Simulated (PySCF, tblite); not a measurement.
**C5H13B2F2N: geometry, infrared bands and NMR shifts**

Aim: predict the infrared bands and NMR shifts of C5H13B2F2N (`C=C([B@H-]([NH3+])B(C)C)C(F)F`).

Computed with tblite 0.8.0 and PySCF 2.14.0, with density-fitted response routines of our own, on a single molecule in the gas phase. Atoms are numbered from 0 throughout.

## Step 1: The starting structure

23 atoms, charge 0, multiplicity 1; geometry from: force field or distance geometry start.

Bonds of the start (Å): C0–C1 1.35, C1–B2 1.60, B2–N3 1.53, B2–B4 1.64, B4–C5 1.58, B4–C6 1.60, C1–C7 1.47, C7–F8 1.38, C7–F9 1.38, C0–H10 1.08, C0–H11 1.09, B2–H12 1.20, N3–H13 1.05, N3–H14 1.06, N3–H15 1.01, C5–H16 1.13, C5–H17 1.11, C5–H18 1.09, C6–H19 1.12, C6–H20 1.13, C6–H21 1.10, C7–H22 1.12.

## Step 2: Geometry optimisation with GFN2-xTB

The job: settings as JSON, then the geometry in Å.

```
{"job": {"kind": "relax", "xc": "GFN2-xTB", "basis": "xTB"}, "charge": 0, "multiplicity": 1}
C     -2.279700    -1.179500     0.426100
C     -1.538500    -0.115100     0.058300
B     -0.099600     0.019600     0.738800
N      0.077200     1.389200     1.408700
B      1.130300    -0.389600    -0.259800
C      1.922000     0.579200    -1.217100
C      1.840300    -1.798800    -0.025100
C     -2.046300     0.861600    -0.917500
F     -1.252000     0.947500    -2.047800
F     -2.342000     2.085600    -0.356600
H     -1.894000    -1.879000     1.149000
H     -3.269200    -1.272200    -0.032900
H     -0.108600    -0.755100     1.651800
H     -0.862200     1.713800     1.741800
H      0.617200     1.209900     2.306100
H      0.571300     2.081700     0.867100
H      2.991700     0.620900    -0.846100
H      1.991600     0.078200    -2.209100
H      1.561300     1.604900    -1.279800
H      2.871300    -1.543400     0.334200
H      1.297500    -2.358400     0.792200
H      1.845100    -2.347300    -0.979100
H     -3.029400     0.473200    -1.293100
```

Command:

```
$ OMP_NUM_THREADS=1 python probes_run.py task.json out
```

The driver reads the jobs from task.json and runs them one after another.

Output:

```text
step      E/eV     max force
  0    -873.30994    3.227
  1    -873.66716    0.959
  2    -873.80424    0.752
  3    -873.89605    0.573
  4    -873.95029    0.504
  5    -873.98970    0.391
  6    -874.02701    0.448
  7    -874.05672    0.370
  8    -874.08128    0.336
  9    -874.10076    0.315
 10    -874.11804    0.269
 11    -874.13114    0.208
 12    -874.14114    0.232
 13    -874.15113    0.268
 14    -874.16299    0.346
 15    -874.17699    0.348
 16    -874.19121    0.340
 17    -874.20393    0.260
 18    -874.21650    0.296
 19    -874.22964    0.344
 20    -874.24238    0.357
 21    -874.25367    0.340
 22    -874.26207    0.213
 23    -874.26808    0.224
 24    -874.27334    0.184
 25    -874.27743    0.135
 26    -874.28073    0.148
 27    -874.28409    0.136
 28    -874.28762    0.170
 29    -874.29093    0.151
 30    -874.29359    0.096
 31    -874.29577    0.102
 32    -874.29801    0.139
 33    -874.30046    0.144
 34    -874.30267    0.105
 35    -874.30454    0.099
 36    -874.30637    0.109
 37    -874.30847    0.163
 38    -874.31061    0.125
 39    -874.31255    0.119
 40    -874.31410    0.101
 41    -874.31638    0.148
 42    -874.31927    0.170
 43    -874.32227    0.139
 44    -874.32480    0.134
 45    -874.32731    0.129
 46    -874.33042    0.178
 47    -874.33384    0.164
 48    -874.33653    0.102
 49    -874.33853    0.094
 50    -874.34062    0.125
 51    -874.34313    0.174
 52    -874.34479    0.211
 53    -874.34754    0.103
 54    -874.34939    0.087
 55    -874.35185    0.130
 56    -874.35523    0.200
 57    -874.36026    0.246
 58    -874.36598    0.212
 59    -874.37061    0.146
 60    -874.37385    0.169
 61    -874.37672    0.173
 62    -874.37983    0.158
 63    -874.38337    0.124
 64    -874.38520    0.121
 65    -874.38776    0.106
 66    -874.38991    0.132
 67    -874.39206    0.144
 68    -874.39425    0.104
 69    -874.39601    0.098
 70    -874.39721    0.076
 71    -874.39824    0.111
 72    -874.39935    0.080
 73    -874.40055    0.082
 74    -874.40179    0.087
 75    -874.40278    0.085
 76    -874.40389    0.100
 77    -874.40495    0.081
 78    -874.40588    0.055
 79    -874.40665    0.064
 80    -874.40736    0.067
 81    -874.40796    0.053
 82    -874.40845    0.050
 83    -874.40891    0.056
 84    -874.40945    0.074
 85    -874.41010    0.069
 86    -874.41084    0.066
 87    -874.41166    0.075
 88    -874.41269    0.101
 89    -874.41403    0.125
 90    -874.41548    0.100
 91    -874.41668    0.092
 92    -874.41755    0.080
 93    -874.41831    0.114
 94    -874.41918    0.105
 95    -874.42014    0.056
 96    -874.42055    0.037
 97    -874.42085    0.040
 98    -874.42109    0.040
 99    -874.42127    0.028
100    -874.42138    0.024
101    -874.42146    0.019
102    -874.42159    0.027
103    -874.42175    0.030
104    -874.42194    0.031
105    -874.42210    0.030
106    -874.42224    0.025
107    -874.42234    0.019
108    -874.42241    0.020
109    -874.42248    0.018
110    -874.42254    0.019
111    -874.42262    0.023
112    -874.42271    0.026
113    -874.42283    0.024
114    -874.42297    0.025
115    -874.42311    0.022
116    -874.42324    0.026
117    -874.42337    0.027
118    -874.42353    0.028
119    -874.42375    0.036
120    -874.42401    0.036
121    -874.42428    0.035
122    -874.42458    0.037
123    -874.42495    0.040
124    -874.42541    0.049
125    -874.42590    0.044
126    -874.42635    0.036
127    -874.42676    0.048
128    -874.42727    0.055
129    -874.42755    0.135
130    -874.42854    0.065
131    -874.42916    0.042
132    -874.42987    0.055
133    -874.43007    0.045
134    -874.43039    0.037
135    -874.43090    0.034
136    -874.43108    0.030
137    -874.43136    0.035
138    -874.43172    0.045
139    -874.43222    0.046
140    -874.43274    0.072
141    -874.43310    0.043
142    -874.43339    0.044
143    -874.43370    0.030
144    -874.43399    0.031
145    -874.43422    0.029
146    -874.43441    0.031
147    -874.43461    0.029
148    -874.43482    0.031
149    -874.43509    0.029
150    -874.43527    0.037
151    -874.43547    0.032
152    -874.43560    0.032
153    -874.43573    0.026
154    -874.43585    0.021
155    -874.43598    0.021
156    -874.43611    0.030
157    -874.43628    0.038
158    -874.43646    0.034
159    -874.43661    0.019
160    -874.43669    0.021
161    -874.43675    0.016
162    -874.43681    0.017
163    -874.43690    0.016
164    -874.43696    0.016
165    -874.43704    0.019
166    -874.43712    0.019
167    -874.43720    0.018
168    -874.43726    0.016
169    -874.43731    0.015
170    -874.43738    0.020
171    -874.43748    0.022
172    -874.43760    0.020
173    -874.43770    0.021
174    -874.43777    0.022
175    -874.43781    0.016
176    -874.43787    0.014
177    -874.43792    0.015
178    -874.43799    0.017
179    -874.43807    0.016
180    -874.43815    0.020
181    -874.43823    0.026
182    -874.43834    0.029
183    -874.43848    0.028
184    -874.43867    0.028
185    -874.43890    0.031
186    -874.43912    0.027
187    -874.43926    0.018
188    -874.43933    0.014
189    -874.43937    0.010
190    -874.43939    0.009
```

Relaxation path: (not every step is listed)

| step | energy from step 0 (eV) | largest force (eV/Å) |
| --- | --- | --- |
| 0 | 0.0000 | 3.2268 |
| 1 | -0.3572 | 0.9594 |
| 2 | -0.4943 | 0.7522 |
| 3 | -0.5861 | 0.5726 |
| 4 | -0.6404 | 0.5045 |
| 5 | -0.6798 | 0.3913 |
| 6 | -0.7171 | 0.4483 |
| 7 | -0.7468 | 0.3703 |
| 8 | -0.7713 | 0.3356 |
| 25 | -0.9675 | 0.1350 |
| 42 | -1.0093 | 0.1696 |
| 59 | -1.0607 | 0.1464 |
| 76 | -1.0940 | 0.0999 |
| 93 | -1.1084 | 0.1140 |
| 110 | -1.1126 | 0.0186 |
| 127 | -1.1168 | 0.0483 |
| 144 | -1.1241 | 0.0305 |
| 161 | -1.1268 | 0.0158 |
| 178 | -1.1281 | 0.0171 |
| 185 | -1.1290 | 0.0313 |
| 186 | -1.1292 | 0.0265 |
| 187 | -1.1293 | 0.0185 |
| 188 | -1.1294 | 0.0140 |
| 189 | -1.1294 | 0.0104 |
| 190 | -1.1295 | 0.0093 |

Close pairs (by a distance rule), those that changed most:

| bond | before (Å) | after (Å) | change (Å) |
| --- | --- | --- | --- |
| B2–N3 | 1.535 | 1.648 | +0.113 |
| B2–B4 | 1.636 | 1.694 | +0.058 |
| N3–H14 | 1.063 | 1.013 | -0.049 |
| C5–H16 | 1.133 | 1.091 | -0.042 |
| C6–H20 | 1.129 | 1.088 | -0.041 |
| N3–H13 | 1.048 | 1.016 | -0.032 |
| C1–C7 | 1.471 | 1.502 | +0.031 |
| C6–H19 | 1.121 | 1.091 | -0.030 |

The next job starts from the end point, and lists it.

## Step 3: Vibrational analysis with GFN2-xTB

The job: settings as JSON, then the geometry in Å.

```
{"job": {"kind": "ir", "xc": "GFN2-xTB", "basis": "xTB"}, "charge": 0, "multiplicity": 1}
C     -2.053741    -1.452943     0.519445
C     -1.463752    -0.282810     0.297599
B     -0.011885     0.147142     0.856429
N     -0.022236     1.792986     0.936624
B      1.240251    -0.385030    -0.152438
C      2.364210     0.570260    -0.747053
C      1.422423    -1.926025    -0.467448
C     -2.210869     0.676060    -0.584858
F     -1.412675     1.266947    -1.527817
F     -2.699083     1.742202     0.141539
H     -1.594174    -2.181805     1.162404
H     -3.000586    -1.733103     0.079466
H      0.109580    -0.215092     1.987781
H     -0.815804     2.113073     1.484258
H      0.844604     2.108743     1.355418
H     -0.097039     2.158347    -0.008541
H      3.270506     0.438752    -0.153672
H      2.635533     0.299507    -1.765976
H      2.141197     1.637066    -0.748132
H      1.904920    -2.400095     0.388410
H      0.471280    -2.439732    -0.592311
H      2.041407    -2.143366    -1.336394
H     -3.068822     0.235901    -1.114655
```

Output:

```text
mode    cm-1     km/mol
  1     -80.1      2.26
  2      34.1      0.62
  3      37.0      1.07
  4      67.6      2.27
  5      80.9      1.38
  6     107.6      0.54
  7     171.1     19.70
  8     199.7     16.13
  9     220.3      0.41
 10     226.7      2.16
 11     271.5      9.23
 12     304.9      0.68
 13     320.3      4.43
 14     372.9      3.38
 15     394.8      4.70
 16     454.2     11.25
 17     543.2      3.86
 18     593.6     21.99
 19     596.3     14.18
 20     688.5     48.75
 21     699.5      1.99
 22     714.3      5.99
 23     729.0     37.80
 24     760.7     53.35
 25     817.1     43.52
 26     843.6     19.24
 27     861.2     14.62
 28     880.3     40.70
 29     899.8      5.62
 30     931.8     13.79
 31     945.9    189.62
 32    1014.1     60.49
 33    1049.2     71.43
 34    1060.3    170.91
 35    1096.2    132.15
 36    1112.7     54.86
 37    1199.1     15.74
 38    1244.6     48.79
 39    1249.2    167.16
 40    1270.8     50.29
 41    1382.8     21.08
 42    1392.0     11.84
 43    1416.9      2.43
 44    1489.2      3.69
 45    1492.0     35.23
 46    1496.9      2.60
 47    1504.5      8.30
 48    1508.8     47.66
 49    1524.5     18.48
 50    1668.2     20.52
 51    2419.3    175.88
 52    2885.2     54.16
 53    2985.7     39.03
 54    2991.1     51.24
 55    2994.5     62.69
 56    3010.5     52.23
 57    3021.1     57.42
 58    3025.9     26.53
 59    3051.7     62.73
 60    3138.4     31.41
 61    3406.8     15.18
 62    3412.7     30.71
 63    3450.2     14.99
```

The strongest bands and the atoms that carry them (share of the mass-weighted mode):

| cm⁻¹ | km/mol | atoms |
| --- | --- | --- |
| 946 | 189.6 | C7 61 %, F9 17 % |
| 1049 | 71.4 | C7 46 %, F8 15 %, H12 10 % |
| 1060 | 170.9 | H12 60 %, B2 11 % |
| 1096 | 132.2 | B4 59 %, C5 11 % |
| 1249 | 167.2 | H22 28 %, H15 22 %, H13 20 %, H14 17 % |
| 2419 | 175.9 | H12 93 % |
| 2994 | 62.7 | H18 49 %, H16 27 %, H17 10 % |
| 3052 | 62.7 | H11 92 % |

## Step 4: Shielding tensors: PBE0/pcSseg-1

The job, as its differences from that of step 3:

```diff
@@ -1,2 +1,2 @@
-{"job": {"kind": "ir", "xc": "GFN2-xTB", "basis": "xTB"}, "charge": 0, "multiplicity": 1}
+{"job": {"kind": "nmr", "xc": "PBE0", "basis": "pcSseg-1"}, "charge": 0, "multiplicity": 1}
 C     -2.053741    -1.452943     0.519445
```

Level: GIAO PBE0/pcSseg-1 NMR shielding, non-relativistic, gas phase.

Output:

```text
coarse grid: 18896 points
cycle   1  E = -501.6479140161  dE =  1.022e+00  |g| = 8.643e-01  |ddm| = 4.137e+00
cycle   2  E = -501.5808756501  dE =  6.704e-02  |g| = 1.097e+00  |ddm| = 1.714e+00
cycle   3  E = -501.8124393283  dE = -2.316e-01  |g| = 9.728e-02  |ddm| = 9.104e-01
cycle   4  E = -501.8140154509  dE = -1.576e-03  |g| = 4.272e-02  |ddm| = 1.206e-01
cycle   5  E = -501.8143800502  dE = -3.646e-04  |g| = 9.433e-03  |ddm| = 4.336e-02
cycle   6  E = -501.8143966777  dE = -1.663e-05  |g| = 4.138e-03  |ddm| = 1.041e-02
cycle   7  E = -501.8144006544  dE = -3.977e-06  |g| = 1.091e-03  |ddm| = 3.825e-03
final grid: 182496 points
cycle   8  E = -501.8797978280  dE = -9.136e-05  |g| = 1.049e-02  |ddm| = 4.991e-02
cycle   9  E = -501.8797904839  dE =  7.344e-06  |g| = 1.237e-02  |ddm| = 2.032e-02
cycle  10  E = -501.8798249105  dE = -3.443e-05  |g| = 1.266e-03  |ddm| = 1.032e-02
cycle  11  E = -501.8798251461  dE = -2.356e-07  |g| = 3.111e-04  |ddm| = 1.042e-03
cycle  12  E = -501.8798251606  dE = -1.447e-08  |g| = 8.402e-05  |ddm| = 2.402e-04
cycle  13  E = -501.8798251621  dE = -1.568e-09  |g| = 2.427e-05  |ddm| = 8.925e-05
cycle  14  E = -501.8798251622  dE = -1.071e-10  |g| = 1.147e-05  |ddm| = 3.272e-05
converged SCF energy = -501.8798251622

GIAO shielding tensors (ppm)
atom      isotropic    diamagn.    paramagn.     s11        s22        s33       span
  0 C       59.397     253.058    -193.662    -49.949     72.316    155.823    205.771
  1 C       23.657     263.415    -239.757    -98.198     14.488    154.682    252.879
  2 B      115.825     188.473     -72.648    104.697    114.633    128.145     23.448
  3 N      223.947     317.863     -93.916    203.035    228.163    240.644     37.609
  4 B       -5.207     188.736    -193.943   -109.433    -35.358    129.170    238.603
  5 C      171.928     253.803     -81.875    152.123    179.651    184.010     31.887
  6 C      170.887     253.551     -82.665    149.542    179.159    183.959     34.417
  7 C       54.638     239.194    -184.556     46.694     53.890     63.330     16.637
  8 F      294.658     478.051    -183.393    195.416    327.542    361.016    165.600
  9 F      282.924     474.770    -191.845    173.619    318.024    357.129    183.510
 10 H       26.079      32.772      -6.692     22.950     25.268     30.020      7.069
 11 H       25.965      30.821      -4.857     22.075     25.752     30.068      7.993
 12 H       28.658      32.278      -3.620     25.469     28.871     31.634      6.164
 13 H       27.922      29.475      -1.553     21.645     25.242     36.879     15.233
 14 H       28.777      30.569      -1.792     22.890     24.649     38.792     15.902
 15 H       27.415      32.559      -5.145     21.688     25.252     35.304     13.616
 16 H       31.060      30.320       0.741     26.827     29.515     36.839     10.011
 17 H       30.515      31.354      -0.839     26.716     29.281     35.547      8.831
 18 H       30.675      33.766      -3.091     26.643     31.234     34.149      7.506
 19 H       31.153      31.052       0.101     26.944     29.737     36.778      9.833
 20 H       30.085      33.771      -3.686     25.654     30.135     34.468      8.814
 21 H       30.885      31.467      -0.582     27.242     29.768     35.644      8.403
 22 H       25.486      28.980      -3.494     23.709     24.101     28.647      4.938
```

It took 51 s on 1 thread of Arm Neoverse V2, shared host; peak memory 1.1 GiB.

The references, computed at this level on geometries of the same kind, shield at (ppm): 1H TMS 31.72, 13C TMS 186.9, 19F CFCl3 170.9, 15N NH3 267.7, 11B BF3·OEt2 100.1. Their shielding less the atom's gives the shift. The references are single molecules in the gas phase, so shifts against H2O, NH3, PH3, H3PO4 or CFCl3 are not on the usual liquid scales and can be off by tens of ppm. Atoms listed in one row are averaged.

| atoms | environment | σ (ppm) | δ (ppm) | δ scaled to CDCl3 |
| --- | --- | --- | --- | --- |
| C1 | fully substituted alkene carbon | 23.7 | 163.3 | 157.4 |
| C7 | allylic sp3 CH bonded to 2 F | 54.6 | 132.3 | 127.2 |
| C0 | terminal =CH2 carbon | 59.4 | 127.5 | 122.6 |
| C5, C6 | methyl carbon bonded to B | 171.4 | 15.5 | 13.2 |
| H22 | hydrogen on an allylic sp3 CH bonded to 2 F | 25.49 | 6.23 | 5.98 |
| H11 | hydrogen on a terminal =CH2 carbon | 25.96 | 5.75 | 5.53 |
| H10 | hydrogen on a terminal =CH2 carbon | 26.08 | 5.64 | 5.42 |
| H13, H14, H15 | hydrogen on a donor nitrogen of a Lewis adduct | 28.04 | 3.68 | – |
| H12 | hydrogen on a boron bonded to C, B, N | 28.66 | 3.06 | – |
| H16, H17, H18, H19, H20, H21 | hydrogen on a methyl carbon bonded to B | 30.73 | 0.99 | 1.04 |
| B4 | boron bonded to 2 C, B | -5.2 | 105.3 | – |
| B2 | boron bonded to C, B, N, H | 115.8 | -15.8 | – |
| N3 | donor nitrogen of a Lewis adduct | 223.9 | 43.8 | – |
| F9 | fluorine of a CF2 group | 282.9 | -112.0 | – |
| F8 | fluorine of a CF2 group | 294.7 | -123.7 | – |

The scaled column applies a straight-line fit of computed shieldings to shifts measured in CDCl3, and one for carbons that bear F (root-mean-square error 0.16 ppm for H, 1.9 ppm for C).

Charges from the same density, by scheme (e):

| atoms | Mulliken | IAO | Hirshfeld | ESP fit |
| --- | --- | --- | --- | --- |
| C0 | -0.13 | -0.31 | -0.10 | -0.48 |
| C1 | -0.52 | -0.10 | -0.09 | -0.04 |
| B2 | 0.19 | -0.24 | -0.06 | 0.10 |
| N3 | -0.37 | -0.42 | -0.09 | -0.83 |
| B4 | 0.26 | 0.23 | 0.13 | 0.49 |
| C5, C6 | -0.52 | -0.56 | -0.20 | -0.63 |
| C7 | 0.54 | 0.43 | 0.14 | 0.26 |
| F8 | -0.32 | -0.31 | -0.10 | -0.22 |
| F9 | -0.34 | -0.33 | -0.12 | -0.24 |

Mayer bond orders: C0–C1 1.99, C1–B2 0.76, B2–N3 0.54, B2–B4 1.00, B4–C5 1.01, B4–C6 1.05, C1–C7 1.02, C7–F8 0.90, C7–F9 0.89.

## Step 5: What came out

| quantity | value |
| --- | --- |
| strongest single infrared mode (GFN2-xTB) | 946 cm⁻¹, 190 km/mol |
| zero-point energy (GFN2-xTB) | 114.0 kcal/mol |
| 13C shifts against TMS (PBE0/pcSseg-1, means over atoms taken as alike) | 163.3, 132.3, 127.5, 15.5 ppm |
| 1H shifts against TMS (PBE0/pcSseg-1, means over atoms taken as alike) | 6.23, 5.75, 5.64, 3.68, 3.06, 0.99 ppm |
| 11B shifts against BF3·OEt2 (PBE0/pcSseg-1) | 105.3, -15.8 ppm |
| 15N shifts against NH3 (PBE0/pcSseg-1) | 43.8 ppm |
| 19F shifts against CFCl3 (PBE0/pcSseg-1) | -112.0, -123.7 ppm |

In words: The optimisation took 190 steps and gained 1.129 eV; among the close pairs (by a distance rule), B2–N3 changed most, from 1.535 to 1.648 Å. The lowest mode is imaginary (80i cm⁻¹), so the xTB geometry is not a minimum. The strongest single mode, at 946 cm⁻¹, moves mainly C7. GFN2-xTB is a fitted tight-binding method: band positions and strengths are rough. Its intensities can rank the bands wrongly. C1 (fully substituted alkene carbon) lies farthest downfield among carbon, at 163.3 ppm; as expected for a trigonal carbon in a double bond. H22 (hydrogen on an allylic sp3 CH bonded to 2 F) lies farthest downfield among hydrogen, at 6.23 ppm; its carbon carries F, which withdraws density. At PBE0/pcSseg-1: The largest span, 253 ppm, is at C1, where the paramagnetic term is -240 ppm.
